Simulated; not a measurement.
# PNO: the cost of one run

Program: an electronic-structure code. Level of theory: DFT PBE, scalar-relativistic, plane waves, PAW. These are calculated values, not measurements.

**1. Starting point**

It takes space group I2_12_12_1 (No. 24, orthorhombic). The conventional cell has a = 4.448 Å, b = 4.777 Å, c = 7.004 Å, α = 90.00°, β = 90.00°, γ = 90.00°. Around P (site symmetry 2) lie 2 N at 1.56 Å and 2 O at 1.59 Å. N (site symmetry 2) has 2 P at 1.56 Å as nearest neighbours. O (site symmetry 2) is surrounded by 2 P at 1.59 Å.

Structure file:

```xyz
6
Lattice="-2.2238 2.3886 3.5022 2.2238 -2.3886 3.5022 2.2238 2.3886 -3.5022" Properties=species:S:1:pos:R:3 pbc="T T T"
P     2.2238    1.1943    2.5274
P     0.0000    1.1943    4.4770
N     0.6317    0.0000    5.2533
N     1.5921    0.0000    1.7511
O     1.1119    1.7813    3.5022
O     1.1119    2.9958    0.0000
```

Source of the structure: the Materials Project (structure only).

**2. A first look at the start**

Contents of input.yaml:

```yaml
crystal:
  lattice:
    - [-2.2237849947, 2.3885653623, 3.5021831285]
    - [2.2237849947, -2.3885653623, 3.5021831285]
    - [2.2237849947, 2.3885653623, -3.5021831285]
  atoms:
    - { symbol: P, position: [0.61083037, 0.86083037, 0.75] }
    - { symbol: P, position: [0.88916963, 0.63916963, 0.25] }
    - { symbol: "N", position: [0.75, 0.89203818, 0.14203818] }
    - { symbol: "N", position: [0.25, 0.60796182, 0.35796182] }
    - { symbol: O, position: [0.87288116, 0.75, 0.62288116] }
    - { symbol: O, position: [0.62711884, 0.25, 0.87711884] }
basis:
  ecutwfc: 420
kpoints:
  mp_grid: { grid: [6, 6, 6] }
hamiltonian:
  xc: pbe
scf:
  occupations: { method: gaussian, width: 0.1 }
output:
  forces: true
  stress: true
  eigenvalues: true
```

Run with:

```
dft run input.yaml --threads 4 --pin off --max-ram 5120MiB --backend cpu --events-out ev --progress --plain --runs-dir out
```

**Question.** How long does this run take on 4 threads of Arm Neoverse V1, shared host, and how much memory does it need?

About 3 s, with a peak of 0.41 GiB.
